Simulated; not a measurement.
# BP (ordered beta-tin type): the structure under pressure

The task, for BP (ordered beta-tin type): follow the structure under pressure.

Computed with an electronic-structure code (DFT PBEsol, scalar-relativistic, plane waves, PAW, unless a step's input says otherwise).

## (1) Starting point

The structure is tetragonal, space group I-4m2 (No. 119). The conventional cell has a = 4.200 Å, b = 4.200 Å, c = 2.300 Å, α = 90.00°, β = 90.00°, γ = 90.00°. B (site symmetry -4m2) is surrounded by 4 P at 2.18 Å and 2 B at 2.30 Å. P (site symmetry -4m2) has 4 B at 2.18 Å and 2 P at 2.30 Å as nearest neighbours.

As a file:

```
CELL_PARAMETERS angstrom
-2.10000 2.10000 1.15000
2.10000 -2.10000 1.15000
2.10000 2.10000 -1.15000
ATOMIC_POSITIONS crystal
B 0.00000 0.00000 0.00000
P 0.75000 0.25000 0.50000
```

## (2) Cell and atoms relaxed at 60 GPa

input.yaml

```yaml
crystal:
  lattice:
    - [-2.1, 2.1, 1.15]
    - [2.1, -2.1, 1.15]
    - [2.1, 2.1, -1.15]
  atoms:
    - { symbol: B, position: [0.0, 0.0, 0.0] }
    - { symbol: P, position: [0.75, 0.25, 0.5] }
scf:
  occupations: { method: gaussian, width: 0.1 }
output:
  forces: true
  stress: true
  eigenvalues: true
  write_density: true
  write_potential: true
  elf: true
  volumetric_format: npy
hamiltonian:
  xc: pbesol
basis:
  ecutwfc: 560
kpoints:
  mp_grid: { grid: [16, 16, 16] }
relax:
  f_tol: 0.003
  max_steps: 60
  cell: { stress_tol: 0.02, p_target: 60 }
```

Command:

```sh
dft run input.yaml --threads 1 --pin off --max-ram 2867MiB --backend cpu --events-out ev --progress --plain --runs-dir out
```

The log of the run:

```text
Engine: dft, x86_64-unknown-linux-gnu
Pseudopotentials: kind: paw
Pseudopotential: B, paw, valence charge 3, recommended cutoff 420 eV (normal), B.paw
Pseudopotential: P, paw, valence charge 5, recommended cutoff 420 eV (normal), P.paw
Functional definition: PBEsol
  exchange = pbesol_x
  correlation = pbesol_c
Crystal: 2 atoms, lattice volume = 20.286 Å³
Basis set: ecut = 560 eV, 617 PW (Γ), exchange–correlation on 50×50×50 points (8 copies of the dense FFT grid, shifted against one another)
Bands: 8, of which v1, the nominal top of the filled ones, is band 4 counted from 1 (3 counted from 0)
Symmetry: 8 space group operations
Space group: I-4m2 (ITA 119), of the structure as read, at distance tolerance 2.7e-5 Å
k-points: 349 of 4096 (time reversal used)
Non-local potential: B, projectors of the file, l = 0: 2, l = 1: 2, l = 2: 1
Non-local potential: P, projectors of the file, l = 0: 2, l = 1: 2, l = 2: 2
PAW form: soft (Blöchl's): semilocal exchange-correlation on the pseudo side does not see the compensation charge
PAW frozen core: B, regenerated for the run's functional, and the local potential with it (the file was generated under x = pbe(κ = 0.804, μ = 0.2195149727645171), c = pbe(β = 0.06672455060314922))
PAW frozen core: P, regenerated for the run's functional, and the local potential with it (the file was generated under x = pbe(κ = 0.804, μ = 0.2195149727645171), c = pbe(β = 0.06672455060314922))
PAW one-centre angular grid: B, 110 points (default); XC on 64 Gauss nodes
PAW one-centre angular grid: P, 110 points (default); XC on 64 Gauss nodes
Initial density: superposition of atomic densities (neutral atoms: chi_scale 0, normalization atom), corrected by the library's trained network
Initial wavefunctions: pseudopotential atomic-orbital guess
Functional: x = pbesol(κ = 0.804, μ = 0.12345679012345678), c = pbesol(β = 0.046)
SCF iter   1: F=—  HF=-891.385514 eV  |F-HF|=—  |Δ(HF+E_count)|=         —  Δρ=4.68e-3  dr2=4.01e-3  ethr=1.77e-3  ⟨swp⟩=5.4  Hψ=23053  notcnv=0
preconditioner: auto → none  [metal: Δε(μ)=0.014 eV  Ē_g=12.283 eV  σ=0.100 eV  W_gap=0.08  n_scr=4 (ndim 8)  ℏωp=23.3 eV  f_vac=0.000  D(μ)=0.61/eV (n_scr^D=4)  sad-step TF]
SCF iter   2: F=—  HF=-891.384912 eV  |F-HF|=—  |Δ(HF+E_count)|=   6.01e-4  Δρ=2.74e-3  dr2=1.59e-3  ethr=5.01e-5  ⟨swp⟩=1.0  Hψ=5600  notcnv=0
SCF iter   3: F=—  HF=-891.384542 eV  |F-HF|=—  |Δ(HF+E_count)|=   3.70e-4  Δρ=4.29e-4  dr2=3.13e-5  ethr=1.99e-5  ⟨swp⟩=1.9  Hψ=3474  notcnv=0
SCF iter   4: F=—  HF=-891.384533 eV  |F-HF|=—  |Δ(HF+E_count)|=   8.93e-6  Δρ=1.20e-4  dr2=1.87e-6  ethr=3.91e-7  ⟨swp⟩=2.0  Hψ=4090  notcnv=0
SCF iter   5: F=—  HF=-891.384533 eV  |F-HF|=—  |Δ(HF+E_count)|=   2.30e-7  Δρ=3.34e-5  dr2=1.90e-7  ethr=2.34e-8  ⟨swp⟩=2.5  Hψ=4164  notcnv=0
SCF iter   6: F=-891.384533 eV  HF=-891.384533 eV  |F-HF|=9.03e-9  |Δ(HF+E_count)|=   6.87e-8  Δρ=9.75e-6  dr2=1.58e-8  ethr=1.25e-9  ⟨swp⟩=8.0  Hψ=15549  notcnv=0
SCF 1 converged in 6 iterations: F = -891.384533 eV  dr2 = 1.58e-8
relax step   1: F+E_penalty+E_count = -891.38453307 eV  Δ(F+E_penalty+E_count) = +0.000e0 eV  max|allowed force component| = 2.776e-17 eV/Å  Δτ_max = 0.0000 Å  P = -7.866 GPa  Ω = 20.286 Å³  (6 SCF iters, dr2 threshold 1.00e-7 eV, accepted)
Crystal: 2 atoms, lattice volume = 17.836 Å³
Basis set: ecut = 560 eV, 541 PW (Γ), exchange–correlation on 50×50×50 points (8 copies of the dense FFT grid, shifted against one another)
Initial density: handed on by an earlier stage of this run
Initial wavefunctions: those handed on with the density
iter 1 solved again at ethr=6.85e-4 eV; its pass at ethr=3.10e-3 eV (dr2=5.48e-2 eV) is discarded
SCF iter   1: F=—  HF=-891.402320 eV  |F-HF|=—  |Δ(HF+E_count)|=         —  Δρ=1.64e-2  dr2=5.40e-2  ethr=6.85e-4  ⟨swp⟩=1.0  Hψ=26734  notcnv=0
preconditioner: auto → none  [metal: Δε(μ)=0.012 eV  Ē_g=13.451 eV  σ=0.100 eV  W_gap=0.07  n_scr=4 (ndim 8)  ℏωp=24.9 eV  f_vac=0.000  D(μ)=0.67/eV (n_scr^D=4)]
SCF iter   2: F=—  HF=-891.387357 eV  |F-HF|=—  |Δ(HF+E_count)|=   1.50e-2  Δρ=6.82e-3  dr2=8.91e-3  ethr=6.75e-4  ⟨swp⟩=2.0  Hψ=3728  notcnv=0
SCF iter   3: F=—  HF=-891.384281 eV  |F-HF|=—  |Δ(HF+E_count)|=   3.08e-3  Δρ=3.98e-4  dr2=1.55e-5  ethr=1.11e-4  ⟨swp⟩=2.1  Hψ=3693  notcnv=0
SCF iter   4: F=—  HF=-891.384280 eV  |F-HF|=—  |Δ(HF+E_count)|=   9.12e-7  Δρ=4.58e-5  dr2=2.60e-7  ethr=1.93e-7  ⟨swp⟩=2.5  Hψ=4186  notcnv=0
iter 5 did not close the SCF: its close was put off for the readings that it lacked (scf_convergence_deferred on its scf_iter line)
SCF iter   5: F=-891.384280 eV  HF=-891.384280 eV  |F-HF|=2.66e-10  |Δ(HF+E_count)|=   4.53e-8  Δρ=4.83e-6  dr2=1.37e-9  ethr=3.25e-9  ⟨swp⟩=2.3  Hψ=3835  notcnv=0
SCF iter   6: F=-891.384280 eV  HF=-891.384280 eV  |F-HF|=2.05e-12  |Δ(HF+E_count)|=  4.58e-10  Δρ=3.82e-7  dr2=7.91e-12  ethr=1.71e-11  ⟨swp⟩=4.4  Hψ=13225  notcnv=0
SCF 2 converged in 6 iterations: F = -891.384280 eV  dr2 = 7.91e-12
relax step   2: F+E_penalty+E_count = -891.38427996 eV  Δ(F+E_penalty+E_count) = +2.531e-4 eV  max|allowed force component| = 2.776e-17 eV/Å  Δτ_max = 0.0000 Å  P = +17.423 GPa  Ω = 17.836 Å³  energy of the carried Pulay correction = +1.499e-4 eV  (6 SCF iters, dr2 threshold 2.00e-7 eV, accepted)
Crystal: 2 atoms, lattice volume = 15.879 Å³
Basis set: ecut = 560 eV, 493 PW (Γ), exchange–correlation on 50×50×50 points (8 copies of the dense FFT grid, shifted against one another)
iter 1 solved again at ethr=8.86e-4 eV; its pass at ethr=3.10e-3 eV (dr2=7.09e-2 eV) is discarded
SCF iter   1: F=—  HF=-891.073743 eV  |F-HF|=—  |Δ(HF+E_count)|=         —  Δρ=2.08e-2  dr2=7.06e-2  ethr=8.86e-4  ⟨swp⟩=1.0  Hψ=26701  notcnv=0
preconditioner: auto → none  [metal: Δε(μ)=0.032 eV  Ē_g=14.627 eV  σ=0.100 eV  W_gap=0.18  n_scr=4 (ndim 8)  ℏωp=26.4 eV  f_vac=0.000  D(μ)=0.36/eV (n_scr^D=0)]
SCF iter   2: F=—  HF=-891.049941 eV  |F-HF|=—  |Δ(HF+E_count)|=   2.38e-2  Δρ=5.88e-3  dr2=4.17e-3  ethr=8.83e-4  ⟨swp⟩=2.7  Hψ=5196  notcnv=0
SCF iter   3: F=—  HF=-891.048406 eV  |F-HF|=—  |Δ(HF+E_count)|=   1.54e-3  Δρ=2.41e-3  dr2=5.58e-4  ethr=5.21e-5  ⟨swp⟩=2.0  Hψ=4045  notcnv=0
SCF iter   4: F=—  HF=-891.048188 eV  |F-HF|=—  |Δ(HF+E_count)|=   2.18e-4  Δρ=2.08e-4  dr2=3.04e-6  ethr=6.98e-6  ⟨swp⟩=2.0  Hψ=4161  notcnv=0
SCF iter   5: F=—  HF=-891.048187 eV  |F-HF|=—  |Δ(HF+E_count)|=   1.30e-6  Δρ=4.35e-6  dr2=1.17e-9  ethr=2.50e-9  ⟨swp⟩=9.8  Hψ=20690  notcnv=0
SCF iter   6: F=-891.048187 eV  HF=-891.048187 eV  |F-HF|=2.27e-12  |Δ(HF+E_count)|=  8.86e-11  Δρ=7.74e-7  dr2=3.28e-11  ethr=1.46e-11  ⟨swp⟩=4.7  Hψ=11841  notcnv=0
SCF 3 converged in 6 iterations: F = -891.048187 eV  dr2 = 3.28e-11
relax step   3: F+E_penalty+E_count = -891.04818704 eV  Δ(F+E_penalty+E_count) = +3.361e-1 eV  max|allowed force component| = 2.012e-16 eV/Å  Δτ_max = 0.0000 Å  P = +54.971 GPa  Ω = 15.879 Å³  energy of the carried Pulay correction = +2.848e-4 eV  (6 SCF iters, dr2 threshold 2.00e-7 eV, accepted)
Crystal: 2 atoms, lattice volume = 15.544 Å³
Basis set: ecut = 560 eV, 485 PW (Γ), exchange–correlation on 50×50×50 points (8 copies of the dense FFT grid, shifted against one another)
iter 1 solved again at ethr=8.70e-5 eV; its pass at ethr=3.10e-3 eV (dr2=6.96e-3 eV) is discarded
SCF iter   1: F=—  HF=-890.941364 eV  |F-HF|=—  |Δ(HF+E_count)|=         —  Δρ=6.66e-3  dr2=6.96e-3  ethr=8.70e-5  ⟨swp⟩=1.0  Hψ=25859  notcnv=0
preconditioner: auto → none  [metal: Δε(μ)=0.018 eV  Ē_g=14.862 eV  σ=0.100 eV  W_gap=0.10  n_scr=4 (ndim 8)  ℏωp=26.6 eV  f_vac=0.000  D(μ)=0.38/eV (n_scr^D=0)]
SCF iter   2: F=—  HF=-890.938957 eV  |F-HF|=—  |Δ(HF+E_count)|=   2.41e-3  Δρ=1.84e-3  dr2=3.87e-4  ethr=8.70e-5  ⟨swp⟩=2.3  Hψ=3840  notcnv=0
SCF iter   3: F=—  HF=-890.938815 eV  |F-HF|=—  |Δ(HF+E_count)|=   1.42e-4  Δρ=7.14e-4  dr2=4.79e-5  ethr=4.84e-6  ⟨swp⟩=2.0  Hψ=3983  notcnv=0
SCF iter   4: F=—  HF=-890.938797 eV  |F-HF|=—  |Δ(HF+E_count)|=   1.87e-5  Δρ=6.01e-5  dr2=2.17e-7  ethr=5.99e-7  ⟨swp⟩=2.0  Hψ=4145  notcnv=0
SCF iter   5: F=-890.938796 eV  HF=-890.938796 eV  |F-HF|=9.21e-12  |Δ(HF+E_count)|=   4.08e-8  Δρ=1.46e-6  dr2=1.37e-10  ethr=2.50e-9  ⟨swp⟩=8.2  Hψ=18026  notcnv=0
SCF 4 converged in 5 iterations: F = -890.938796 eV  dr2 = 1.37e-10
relax step   4: F+E_penalty+E_count = -890.93879647 eV  Δ(F+E_penalty+E_count) = +1.094e-1 eV  max|allowed force component| = 5.551e-17 eV/Å  Δτ_max = 0.0000 Å  P = +64.592 GPa  Ω = 15.544 Å³  energy of the carried Pulay correction = +3.097e-4 eV  (5 SCF iters, dr2 threshold 2.00e-7 eV, accepted)
Crystal: 2 atoms, lattice volume = 15.749 Å³
Basis set: ecut = 560 eV, 501 PW (Γ), exchange–correlation on 50×50×50 points (8 copies of the dense FFT grid, shifted against one another)
iter 1 solved again at ethr=3.76e-6 eV; its pass at ethr=3.10e-3 eV (dr2=3.01e-4 eV) is discarded
SCF iter   1: F=—  HF=-891.019392 eV  |F-HF|=—  |Δ(HF+E_count)|=         —  Δρ=1.61e-3  dr2=3.21e-4  ethr=3.76e-6  ⟨swp⟩=2.8  Hψ=25255  notcnv=0
preconditioner: auto → none  [metal: Δε(μ)=0.004 eV  Ē_g=14.732 eV  σ=0.100 eV  W_gap=0.02  n_scr=4 (ndim 8)  ℏωp=26.5 eV  f_vac=0.000  D(μ)=0.42/eV (n_scr^D=0)]
SCF iter   2: F=—  HF=-891.019285 eV  |F-HF|=—  |Δ(HF+E_count)|=   1.07e-4  Δρ=5.92e-4  dr2=3.51e-5  ethr=3.76e-6  ⟨swp⟩=2.1  Hψ=3920  notcnv=0
SCF iter   3: F=—  HF=-891.019272 eV  |F-HF|=—  |Δ(HF+E_count)|=   1.32e-5  Δρ=1.67e-4  dr2=3.59e-6  ethr=4.39e-7  ⟨swp⟩=2.0  Hψ=3986  notcnv=0
SCF iter   4: F=-891.019271 eV  HF=-891.019271 eV  |F-HF|=1.26e-8  |Δ(HF+E_count)|=   1.10e-6  Δρ=3.09e-5  dr2=5.76e-8  ethr=2.50e-9  ⟨swp⟩=6.6  Hψ=17702  notcnv=0
SCF 5 converged in 4 iterations: F = -891.019271 eV  dr2 = 5.76e-8
relax step   5: F+E_penalty+E_count = -891.01927058 eV  Δ(F+E_penalty+E_count) = -8.047e-2 eV  max|allowed force component| = 2.776e-17 eV/Å  Δτ_max = 0.0000 Å  P = +59.685 GPa  Ω = 15.749 Å³  energy of the carried Pulay correction = +2.949e-4 eV  (4 SCF iters, dr2 threshold 2.00e-7 eV, accepted)
Crystal: 2 atoms, lattice volume = 15.741 Å³
iter 1 solved again at ethr=1.38e-7 eV; its pass at ethr=3.10e-3 eV (dr2=1.10e-5 eV) is discarded
SCF iter   1: F=—  HF=-891.016614 eV  |F-HF|=—  |Δ(HF+E_count)|=         —  Δρ=2.77e-4  dr2=1.19e-5  ethr=1.38e-7  ⟨swp⟩=2.2  Hψ=23746  notcnv=0
preconditioner: auto → none  [metal: Δε(μ)=0.018 eV  Ē_g=14.736 eV  σ=0.100 eV  W_gap=0.10  n_scr=4 (ndim 8)  ℏωp=26.5 eV  f_vac=0.000  D(μ)=0.42/eV (n_scr^D=0)]
SCF iter   2: F=—  HF=-891.016610 eV  |F-HF|=—  |Δ(HF+E_count)|=   4.13e-6  Δρ=8.04e-5  dr2=7.40e-7  ethr=1.38e-7  ⟨swp⟩=2.4  Hψ=3873  notcnv=0
SCF iter   3: F=-891.016610 eV  HF=-891.016610 eV  |F-HF|=3.54e-8  |Δ(HF+E_count)|=   2.45e-7  Δρ=3.08e-5  dr2=8.64e-8  ethr=2.50e-9  ⟨swp⟩=9.0  Hψ=19656  notcnv=0
SCF 6 converged in 3 iterations: F = -891.016610 eV  dr2 = 8.64e-8
relax step   6: F+E_penalty+E_count = -891.01660996 eV  Δ(F+E_penalty+E_count) = +2.661e-3 eV  max|allowed force component| = 3.469e-18 eV/Å  Δτ_max = 0.0000 Å  P = +59.947 GPa  Ω = 15.741 Å³  energy of the carried Pulay correction = +2.955e-4 eV  (3 SCF iters, dr2 threshold 2.00e-7 eV, accepted)
Crystal: 2 atoms, lattice volume = 15.740 Å³
iter 1 solved again at ethr=8.44e-9 eV; its pass at ethr=3.10e-3 eV (dr2=6.75e-7 eV) is discarded
SCF iter   1: F=—  HF=-891.016033 eV  |F-HF|=—  |Δ(HF+E_count)|=         —  Δρ=7.39e-5  dr2=7.05e-7  ethr=8.44e-9  ⟨swp⟩=1.1  Hψ=22571  notcnv=0
preconditioner: auto → none  [metal: Δε(μ)=0.018 eV  Ē_g=14.737 eV  σ=0.100 eV  W_gap=0.10  n_scr=4 (ndim 8)  ℏωp=26.5 eV  f_vac=0.000  D(μ)=0.42/eV (n_scr^D=0)]
SCF iter   2: F=—  HF=-891.016033 eV  |F-HF|=—  |Δ(HF+E_count)|=   3.13e-7  Δρ=2.56e-5  dr2=6.38e-8  ethr=8.44e-9  ⟨swp⟩=2.0  Hψ=3787  notcnv=0
SCF iter   3: F=-891.016032 eV  HF=-891.016033 eV  |F-HF|=2.51e-9  |Δ(HF+E_count)|=   2.03e-8  Δρ=7.92e-6  dr2=5.75e-9  ethr=1.98e-10  ⟨swp⟩=6.9  Hψ=11864  notcnv=0
SCF 7 converged in 3 iterations: F = -891.016032 eV  dr2 = 5.75e-9
relax step   7: F+E_penalty+E_count = -891.01603250 eV  Δ(F+E_penalty+E_count) = +5.775e-4 eV  max|allowed force component| = 5.204e-17 eV/Å  Δτ_max = 0.0000 Å  P = +60.001 GPa  Ω = 15.740 Å³  energy of the carried Pulay correction = +2.956e-4 eV  (3 SCF iters, dr2 threshold 1.58e-8 eV, accepted)
Basis set: ecut = 560 eV, 493 PW (Γ), exchange–correlation on 48×48×48 points (8 copies of the dense FFT grid, shifted against one another)
Initial wavefunctions: pseudopotential atomic-orbital guess (no wavefunctions were taken with the density)
iter 1 solved again at ethr=7.99e-8 eV; its pass at ethr=3.10e-3 eV (dr2=6.40e-6 eV) is discarded
SCF iter   1: F=—  HF=-891.015679 eV  |F-HF|=—  |Δ(HF+E_count)|=         —  Δρ=1.49e-4  dr2=2.24e-7  ethr=7.99e-8  ⟨swp⟩=3.2  Hψ=30938  notcnv=0
SCF iter   2: F=—  HF=-891.015680 eV  |F-HF|=—  |Δ(HF+E_count)|=   1.01e-6  Δρ=7.48e-5  dr2=5.66e-8  ethr=2.80e-9  ⟨swp⟩=1.0  Hψ=2792  notcnv=0
SCF iter   3: F=—  HF=-891.015680 eV  |F-HF|=—  |Δ(HF+E_count)|=   1.99e-7  Δρ=1.40e-6  dr2=4.33e-10  ethr=7.08e-10  ⟨swp⟩=1.0  Hψ=2792  notcnv=0
SCF iter   4: F=—  HF=-891.015680 eV  |F-HF|=—  |Δ(HF+E_count)|=  1.86e-10  Δρ=2.31e-7  dr2=5.85e-12  ethr=5.41e-12  ⟨swp⟩=2.2  Hψ=3938  notcnv=0
SCF iter   5: F=-891.015680 eV  HF=-891.015680 eV  |F-HF|=1.14e-13  |Δ(HF+E_count)|=  1.02e-12  Δρ=4.07e-8  dr2=6.72e-14  ethr=1.00e-12  ⟨swp⟩=4.9  Hψ=9039  notcnv=0
SCF 8 converged in 5 iterations: F = -891.015680 eV  dr2 = 6.72e-14
relax step   8: F+E_penalty+E_count = -891.01568043 eV  Δ(F+E_penalty+E_count) = +3.521e-4 eV  max|allowed force component| = 8.327e-17 eV/Å  Δτ_max = 0.0000 Å  P = +60.004 GPa  Ω = 15.740 Å³  stress off target by 4.92e-3 GPa  SCF on the basis re-selected at this cell (its energy is not comparable with the rows above)  (5 SCF iters)
basis re-selected at this cell: Δ(F+E_penalty+E_count) = +3.521e-4 eV, ΔP = +0.003 GPa vs the last step (what re-selecting the basis moved, of the pressure what is left beyond the Pulay correction that the steps carried, after the strain that the cell walked since its last selection, with what the two solves' SCF thresholds leave and, on support functions, any second-order correction that the steps lacked; it is no measure of the basis error at this ecutwfc). The dense FFT grid was sized anew with the basis: this SCF ran on 24×24×24 points, the steps before it on 25×25×25, so part of this shift can come from that change (see relax.cell in the input reference). This SCF's stress stands 4.92e-3 GPa from its target on what of the cell is left free (relax.cell.stress_tol is 2.00e-2 GPa) and its largest allowed force component is 8.33e-17 eV/Å (relax.f_tol is 3.00e-3 eV/Å): within both
SCF converged after 5 iterations
Free energy (F): -891.015680 eV
Harris-Foulkes:  -891.015680 eV  (|F-HF|=1.14e-13)
Internal energy: -891.013577 eV  (E = F + TS)
E sigma→0 (E₀):  -891.014629 eV
Entropy (-TS):   -0.002104 eV (-1.052 meV/atom)
Fermi energy:    16.112696 eV
--- Per-component energies (eV) ---
  E_band       = 65.794560
  E_kinetic    = 133.399915
  E_local      = -3.024166  (includes V_loc(G=0)·N_el)
  E_nonlocal   = 46.524667
  E_hartree    = 2.950004
  E_xc         = -98.872626
  E_vxc        = -106.454355  (∫ρ·V_xc dr)
  E_paw        = -629.847564  (= ΣΔE_a)
  E_vpaw       = -10.551508  (= ΣTr[D̂ρ^β])
  E_aug_tail   = -0.000001  (compensation charges beyond the density's cutoff)
  E_ewald      = -342.204613
  E_core_change = 0.060807  (= ΣΔE_core)
  E_smearing   = -0.002104  (= −TS)
  E_closure    = 0.000000  (closes the sum)
  Σ components = -891.015680   (vs F -891.015680, Δ=0.00e0)
--- Forces (eV/Å), atoms counted from 1 ---
  atom   1  B     -0.00000000     0.00000000    -0.00000000
  atom   2  P      0.00000000     0.00000000     0.00000000
  max |Σ_I F_I| component: 1.11e-16 eV/Å
--- Stress (GPa, compression-positive) ---
       60.004919       0.000000       0.000000
        0.000000      60.004919      -0.000000
        0.000000      -0.000000      60.001877
  P = ⅓ Tr σ = 60.0039 GPa (600.039 kbar)
--- Band table (eV; the first three rows and the last of 349) ---
  k-point 0: bands = ["-3.7389", "12.5227", "12.5227", "17.6286", "18.7075", "24.6475", "27.2708", "28.0815"]
  k-point 1: bands = ["-3.6661", "11.8160", "12.5928", "17.8766", "19.3064", "24.4551", "26.7549", "28.0284"]
  k-point 2: bands = ["-3.4485", "10.3215", "12.8028", "18.1494", "20.9302", "23.8673", "26.0570", "27.8530"]
  k-point 348: bands = ["4.5452", "5.3384", "5.3384", "8.2232", "20.4251", "22.6552", "32.9519", "32.9519"]
--- Relaxed structure (7 steps of the walk, 7 accepted, 1 SCFs on fresh bases) ---
  F+E_penalty+E_count = -891.01568043 eV   max|allowed force component| = 8.327e-17 eV/Å   (the final SCF, on the basis selected at the relaxed cell)
  cell:  # Å, volume = 15.7400 Å³
    - [-1.8677556119679821, 1.8677556119679821, 1.1279852085415443]
    - [1.8677556119679821, -1.8677556119679821, 1.1279852085415443]
    - [1.8677556119679821, 1.8677556119679821, -1.1279852085415443]
  atoms:
    - { symbol: B, position: [-5.476489457545225e-35, 1.7021352898764e-34, 1.991847189507632e-34] }
    - { symbol: P, position: [0.7500000000000001, 0.24999999999999994, 0.5000000000000001] }
```

Wall time 2.2 min (1 thread of Intel Xeon at 2.30GHz, shared host); peak memory 0.51 GiB.

Step by step:

```
step  E - E(step 1) (eV/cell)  largest force component (eV/Å)  pressure (GPa)  volume (Å³)
   1                   0.0000                          0.0000           -7.87        20.29
   2                   0.0003                          0.0000           17.42        17.84
   3                   0.3363                          0.0000           54.97        15.88
   4                   0.4457                          0.0000           64.59        15.54
   5                   0.3653                          0.0000           59.69        15.75
   6                   0.3679                          0.0000           59.95        15.74
   7                   0.3685                          0.0000           60.00        15.74
   8                   0.3689                          0.0000           60.00        15.74
```

Step 1 is the start. Step 8 repeats the geometry before it on a plane-wave basis chosen anew for that cell, so its energy need not be comparable with the rows above.

Lengths and angles in the start's conventional setting:

«Before» is this run's own start.

|  | before | after | change |
| --- | --- | --- | --- |
| a (Å) | 4.200 | 3.736 | -11.1 % |
| b (Å) | 4.200 | 3.736 | -11.1 % |
| c (Å) | 2.300 | 2.256 | -1.9 % |
| volume (Å³/atom) | 10.14 | 7.87 | -22.4 % |
| shortest distance (Å) | 2.177 | 1.951 | -10.4 % |
| space group (0.01 Å) | I-4m2 | I-4m2 | same |

The run keeps the 8 symmetry operations of the start, so it could not have lowered the symmetry.

The maps below are laid out on this run's own conventional cell (a, b, c = 3.736, 3.736, 2.256 Å).

Density in a lattice plane of the grid's cell (edges 3.74 and 2.26 Å, at 0.000 of the third edge), which holds B and P.

Ten even steps from '0' (0.06 e/Å³) to '9' (0.91 e/Å³):
```
356776666778887766667765
666655445567776554455666
665543334556665543334556
544333334567776543333344
433332334677877643323333
333333345677777654333333
433344566654345666544333
555555677531013577655555
666677898620002689877666
667888999741014799988876
357999999864346899999975
246888888887778888888864
```
Columns run along the first of these edges and rows up along the second, over one cell in 24 and 12 even steps from the bottom left corner. Atoms in the plane (fractional): B at (0.00, 0.00), P at (0.50, 0.25).

ELF in the same plane.

Ten even steps from '0' (0.00) to '9' (0.91):
```
001467877888888877876410
113456556678887665565431
444544344567776544344444
655433234577877543233455
554433335677877653333445
554444455555555555444445
555556665310001356665555
666778886300000368887766
456789997300000379998765
124799998510001589999742
002689999741014799998620
001579999875557899997510
```
Columns run along the first of these edges and rows up along the second, over one cell in 24 and 12 even steps from the bottom left corner. Atoms in the plane (fractional): B at (0.00, 0.00), P at (0.50, 0.25).

Both are smooth fields of the valence electrons: close to the nuclei they are not physical.

The highest ELF values outside the cores: 0.91 on the P–B line, 0.8 Å from P; 0.75 on the P–P line, 0.9 Å from P.

(Continued in part 2 of 4.)
